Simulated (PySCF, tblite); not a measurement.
**C₄H₆F₃GeN: geometry, infrared bands and NMR shifts**

Wanted: the infrared bands and NMR shifts of C₄H₆F₃GeN (`N#[C][GeH2][CH2]CC(F)(F)F`), by calculation.

The runs use tblite 0.8.0 and PySCF 2.14.0, with density-fitted response routines of our own; the level of theory stands in each step. All values are computed, except where a source is named. Atoms count from 0, in the outputs and in this text.

## 1. The starting structure

15 atoms, charge 0, multiplicity 1; geometry from: force field or distance geometry start.

Bonds of the start (Å): N0–C1 1.16, C1–Ge2 1.90, Ge2–C3 1.93, C3–C4 1.48, C4–C5 1.48, C5–F6 1.37, C5–F7 1.41, C5–F8 1.38, Ge2–H9 1.55, Ge2–H10 1.56, C3–H11 1.12, C3–H12 1.13, C4–H13 1.13, C4–H14 1.13.

## 2. Geometry optimisation with GFN2-xTB

Job settings and geometry (Å):

```
{"job": {"kind": "relax", "xc": "GFN2-xTB", "basis": "xTB"}, "charge": 0, "multiplicity": 1}
N     -1.653000     2.116100     2.093500
C     -1.674200     1.265200     1.308700
Ge    -1.647200    -0.153600     0.046400
C     -0.035300    -1.173100     0.337200
C      1.008900    -0.629700    -0.558000
C      1.356800     0.802400    -0.389400
F      0.241400     1.570800    -0.593000
F      2.226800     1.119600    -1.447500
F      2.002700     1.094800     0.793800
H     -1.575300     0.419300    -1.392100
H     -2.933000    -1.005000     0.256900
H     -0.222300    -2.271600     0.197000
H      0.243600    -1.089400     1.433400
H      1.910800    -1.303500    -0.455100
H      0.744900    -0.754300    -1.653700
```

Command:

```console
$ OMP_NUM_THREADS=1 python probes_run.py task.json out
```

One launch serves the whole session: the jobs run in the order shown.

What it wrote:

```text
step      E/eV     max force
  0    -832.77369    3.129
  1    -833.01879    5.660
  2    -832.99672    4.349
  3    -833.24258    1.048
  4    -833.27423    0.394
  5    -833.29531    0.511
  6    -833.30900    0.325
  7    -833.32618    0.353
  8    -833.34292    0.339
  9    -833.35525    0.287
 10    -833.36293    0.269
 11    -833.36870    0.247
 12    -833.37431    0.205
 13    -833.37996    0.182
 14    -833.38523    0.185
 15    -833.39009    0.165
 16    -833.39519    0.238
 17    -833.40096    0.268
 18    -833.40651    0.191
 19    -833.41043    0.121
 20    -833.41279    0.086
 21    -833.41452    0.114
 22    -833.41601    0.113
 23    -833.41724    0.089
 24    -833.41811    0.084
 25    -833.41876    0.089
 26    -833.41943    0.085
 27    -833.42026    0.085
 28    -833.42122    0.096
 29    -833.42211    0.089
 30    -833.42280    0.071
 31    -833.42333    0.055
 32    -833.42389    0.061
 33    -833.42456    0.064
 34    -833.42532    0.071
 35    -833.42602    0.064
 36    -833.42659    0.058
 37    -833.42702    0.058
 38    -833.42735    0.057
 39    -833.42764    0.047
 40    -833.42792    0.046
 41    -833.42822    0.060
 42    -833.42854    0.062
 43    -833.42881    0.043
 44    -833.42904    0.043
 45    -833.42925    0.045
 46    -833.42951    0.065
 47    -833.42978    0.064
 48    -833.43001    0.042
 49    -833.43018    0.038
 50    -833.43034    0.038
 51    -833.43058    0.060
 52    -833.43088    0.064
 53    -833.43121    0.048
 54    -833.43156    0.060
 55    -833.43200    0.060
 56    -833.43259    0.102
 57    -833.43325    0.090
 58    -833.43386    0.092
 59    -833.43430    0.061
 60    -833.43481    0.078
 61    -833.43543    0.114
 62    -833.43639    0.119
 63    -833.43727    0.086
 64    -833.43809    0.089
 65    -833.43880    0.098
 66    -833.43964    0.137
 67    -833.44047    0.077
 68    -833.44118    0.056
 69    -833.44150    0.055
 70    -833.44207    0.093
 71    -833.44263    0.085
 72    -833.44307    0.045
 73    -833.44327    0.042
 74    -833.44341    0.041
 75    -833.44358    0.041
 76    -833.44380    0.039
 77    -833.44396    0.026
 78    -833.44409    0.038
 79    -833.44420    0.028
 80    -833.44431    0.021
 81    -833.44441    0.034
 82    -833.44449    0.030
 83    -833.44457    0.024
 84    -833.44466    0.026
 85    -833.44476    0.024
 86    -833.44486    0.030
 87    -833.44497    0.033
 88    -833.44510    0.034
 89    -833.44526    0.031
 90    -833.44541    0.039
 91    -833.44553    0.035
 92    -833.44564    0.026
 93    -833.44573    0.026
 94    -833.44580    0.042
 95    -833.44585    0.031
 96    -833.44587    0.013
 97    -833.44588    0.008
```

Hardware: 1 thread of Intel Xeon Platinum 8488C, shared host.

The steps of the relaxation: (not every step is listed) (the energy doesn't fall at every step)

```csv
step,energy from step 0 (eV),largest force (eV/Å)
0,0.0000,3.1291
1,-0.2451,5.6605
2,-0.2230,4.3495
3,-0.4689,1.0483
4,-0.5005,0.3936
5,-0.5216,0.5110
6,-0.5353,0.3251
7,-0.5525,0.3527
8,-0.5692,0.3391
16,-0.6215,0.2375
24,-0.6444,0.0835
32,-0.6502,0.0606
40,-0.6542,0.0459
48,-0.6563,0.0419
56,-0.6589,0.1017
64,-0.6644,0.0886
72,-0.6694,0.0453
80,-0.6706,0.0213
88,-0.6714,0.0337
92,-0.6720,0.0262
93,-0.6720,0.0261
94,-0.6721,0.0418
95,-0.6722,0.0312
96,-0.6722,0.0130
97,-0.6722,0.0081
```

Close pairs (by a distance rule), those that changed most:

```csv
bond,before (Å),after (Å),change (Å)
C5–F7,1.406,1.337,-0.069
Ge2–C3,1.929,1.989,+0.060
Ge2–H9,1.550,1.497,-0.053
Ge2–H10,1.556,1.506,-0.051
C3–C4,1.479,1.523,+0.044
C5–F8,1.379,1.337,-0.043
C3–H12,1.134,1.092,-0.042
C4–H14,1.134,1.092,-0.042
```

The final coordinates are the input of the step that follows.

## 3. Vibrational analysis with GFN2-xTB

Job settings and geometry (Å):

```
{"job": {"kind": "ir", "xc": "GFN2-xTB", "basis": "xTB"}, "charge": 0, "multiplicity": 1}
N     -1.613219     2.326829     1.944189
C     -1.613809     1.412823     1.256794
Ge    -1.677619    -0.134049     0.132945
C     -0.013407    -1.221518     0.207901
C      1.128696    -0.705957    -0.657972
C      1.361241     0.762878    -0.396211
F      0.339949     1.505102    -0.877952
F      2.472500     1.226184    -0.978393
F      1.450500     1.047647     0.906683
H     -2.053648     0.308730    -1.247214
H     -2.794054    -0.961081     0.712913
H     -0.258571    -2.237718    -0.104320
H      0.311766    -1.277413     1.249217
H      2.059600    -1.239174    -0.450248
H      0.895661    -0.805294    -1.720244
```

What it wrote:

```text
mode    cm-1     km/mol
  1      46.2      0.04
  2      63.4      0.80
  3      84.0      4.90
  4     130.3     11.29
  5     173.9      1.19
  6     223.4      1.87
  7     279.4      5.14
  8     325.2      2.97
  9     343.5      2.43
 10     387.4     20.51
 11     458.1     18.78
 12     476.8     17.82
 13     481.6      2.94
 14     510.1     36.26
 15     549.9     15.69
 16     583.7     65.99
 17     640.9     38.80
 18     676.6     86.58
 19     755.3    122.13
 20     822.9     75.74
 21     833.0    137.51
 22     905.7     70.65
 23    1014.0    129.22
 24    1042.2     55.70
 25    1078.6    264.74
 26    1153.2     99.14
 27    1181.6     49.05
 28    1196.7    115.56
 29    1265.0      4.99
 30    1323.0     42.73
 31    1444.3      3.61
 32    1456.0      6.86
 33    1970.4    244.06
 34    2039.9    387.27
 35    2344.7     34.71
 36    2960.0     17.21
 37    2976.3     17.93
 38    2981.2     15.92
 39    2990.3     11.17
```

Which atoms move in the most intense modes:

```csv
cm⁻¹,km/mol,atoms
755,122.1,"H10 18 %, H11 17 %, C3 16 %, H12 10 %"
833,137.5,"H9 52 %, H10 45 %"
1014,129.2,"C5 33 %, H14 16 %, H12 16 %, H13 16 %"
1079,264.7,"C5 50 %, F7 17 %, C3 14 %, C4 13 %"
1153,99.1,"C5 32 %, H12 17 %, H11 14 %, C4 12 %"
1197,115.6,"C5 52 %, H13 11 %"
1970,244.1,"H10 80 %, H9 19 %"
2040,387.3,"H9 79 %, H10 19 %"
```

## 4. Nuclear shieldings: PBE0/pcSseg-1

The job, as its differences from that of step 3:

```diff
@@ -1,2 +1,2 @@
-{"job": {"kind": "ir", "xc": "GFN2-xTB", "basis": "xTB"}, "charge": 0, "multiplicity": 1}
+{"job": {"kind": "nmr", "xc": "PBE0", "basis": "pcSseg-1"}, "charge": 0, "multiplicity": 1}
 N     -1.613219     2.326829     1.944189
```

With the program's defaults for keys left out, this is: GIAO PBE0/pcSseg-1 NMR shielding, non-relativistic, gas phase.

What it wrote:

```text
coarse grid: 63992 points
cycle   1  E = -2586.0628109565  dE =  5.674e-01  |g| = 1.261e+00  |ddm| = 3.596e+00
cycle   2  E = -2585.7972203485  dE =  2.656e-01  |g| = 1.747e+00  |ddm| = 1.484e+00
cycle   3  E = -2586.2310712845  dE = -4.339e-01  |g| = 3.872e-01  |ddm| = 1.035e+00
cycle   4  E = -2586.2589430350  dE = -2.787e-02  |g| = 1.301e-01  |ddm| = 2.593e-01
cycle   5  E = -2586.2621830127  dE = -3.240e-03  |g| = 3.321e-02  |ddm| = 7.739e-02
cycle   6  E = -2586.2623338002  dE = -1.508e-04  |g| = 4.555e-03  |ddm| = 1.884e-02
cycle   7  E = -2586.2623368459  dE = -3.046e-06  |g| = 1.126e-03  |ddm| = 4.705e-03
final grid: 135912 points
cycle   8  E = -2586.2623778023  dE =  5.606e-08  |g| = 1.362e-03  |ddm| = 2.982e-03
cycle   9  E = -2586.2623774767  dE =  3.257e-07  |g| = 1.816e-03  |ddm| = 2.650e-03
cycle  10  E = -2586.2623782643  dE = -7.876e-07  |g| = 1.424e-04  |ddm| = 1.457e-03
cycle  11  E = -2586.2623782678  dE = -3.498e-09  |g| = 7.169e-05  |ddm| = 1.331e-04
cycle  12  E = -2586.2623782688  dE = -1.048e-09  |g| = 8.814e-06  |ddm| = 3.967e-05
cycle  13  E = -2586.2623782688  dE = -1.046e-11  |g| = 3.374e-06  |ddm| = 7.450e-06
converged SCF energy = -2586.2623782688

GIAO shielding tensors (ppm)
atom      isotropic    diamagn.    paramagn.     s11        s22        s33       span
  0 N      -95.069     338.029    -433.098   -300.336   -289.636    304.766    605.102
  1 C       64.900     263.258    -198.358    -51.533    -44.463    290.696    342.229
  2 Ge    1526.266    2753.824   -1227.559   1461.464   1499.821   1617.512    156.048
  3 C      176.870     251.471     -74.602    168.956    176.043    185.610     16.653
  4 C      152.489     250.569     -98.080    139.188    151.385    166.894     27.706
  5 C       50.917     242.050    -191.133     45.427     49.611     57.714     12.287
  6 F      242.535     478.001    -235.466    160.870    251.903    314.831    153.961
  7 F      250.021     470.402    -220.381    161.463    250.646    337.955    176.491
  8 F      256.209     477.192    -220.983    165.202    275.869    327.557    162.354
  9 H       27.318      28.149      -0.831     21.175     22.452     38.327     17.152
 10 H       27.479      27.171       0.307     20.286     22.203     39.948     19.662
 11 H       30.579      30.075       0.504     24.540     28.423     38.774     14.234
 12 H       30.002      31.097      -1.095     25.746     27.691     36.569     10.823
 13 H       29.111      28.791       0.320     23.986     27.644     35.704     11.719
 14 H       29.603      30.044      -0.441     25.742     27.812     35.256      9.513
```

Wall time 38 s (1 thread of Intel Xeon Platinum 8488C, shared host); peak memory 1 GiB.

The references, computed at this level on geometries of the same kind, shield at (ppm): ¹H TMS 31.72, ¹³C TMS 186.9, ¹⁹F CFCl3 170.9, ¹⁵N NH3 267.7, ⁷³Ge GeMe4 1331. Their shielding less the atom's gives the shift. The references are single molecules in the gas phase, so shifts against H2O, NH3, PH3, H3PO4 or CFCl3 are not on the usual liquid scales and can be off by tens of ppm. Atoms listed in one row are averaged.

```csv
atoms,environment,σ (ppm),δ (ppm)
C5,CF3 carbon,50.9,136.0
C1,nitrile carbon,64.9,122.0
C4,sp3 CH2,152.5,34.4
C3,sp3 CH2 bonded to Ge,176.9,10.1
"H9, H10",hydrogen on a germanium bonded to 2 C,27.40,4.32
"H13, H14",hydrogen on an sp3 CH2,29.36,2.36
"H11, H12",hydrogen on an sp3 CH2 bonded to Ge,30.29,1.43
N0,nitrile nitrogen,-95.1,362.8
Ge2,"germanium bonded to 2 C, 2 H",1526,-195
"F6, F7, F8",fluorine of a CF3 group,249.6,-78.6
```

Charges from the same density, by scheme (e):

```csv
atoms,Mulliken,IAO,Hirshfeld,ESP fit
N0,-0.23,-0.20,-0.21,-0.41
C1,-0.18,-0.13,-0.05,0.22
Ge2,0.50,0.64,0.37,0.26
C3,-0.52,-0.50,-0.14,-0.11
C4,-0.25,-0.30,-0.09,-0.29
C5,0.77,0.80,0.26,0.59
"F6, F7, F8",-0.27,-0.28,-0.08,-0.19
```

Mayer bond orders: N0–C1 2.97, C1–Ge2 0.78, Ge2–C3 0.94, C3–C4 1.01, C4–C5 1.03, C5–F6 0.94, C5–F7 1.02, C5–F8 0.99.

## 5. What came out

| quantity | value |
| --- | --- |
| strongest single infrared mode (GFN2-xTB) | 2040 cm⁻¹, 387 km/mol |
| zero-point energy (GFN2-xTB) | 57.4 kcal/mol |
| ¹³C shifts against TMS (PBE0/pcSseg-1) | 136.0, 122.0, 34.4, 10.1 ppm |
| ¹H shifts against TMS (PBE0/pcSseg-1, means over atoms taken as alike) | 4.32, 2.36, 1.43 ppm |
| ¹⁵N shifts against NH3 (PBE0/pcSseg-1) | 362.8 ppm |
| ⁷³Ge shifts against GeMe4 (PBE0/pcSseg-1) | -195 ppm |
| ¹⁹F shifts against CFCl3 (PBE0/pcSseg-1, means over atoms taken as alike) | -78.6 ppm |

Over 97 steps the energy fell by 0.672 eV; of the close pairs, C5–F7 changed most, 1.406 to 1.337 Å. All 39 modes are real, so the xTB geometry is a minimum. The strongest single mode, at 2040 cm⁻¹, moves mainly H9. Unscaled tight-binding wavenumbers are off by several per cent, some by more. Its intensities can rank the bands wrongly. At PBE0/pcSseg-1: The widest tensor belongs to N0: span 605 ppm, with a paramagnetic part of -433 ppm. Spin-orbit coupling is left out, which matters for shieldings and couplings at and beside the heavy atoms.
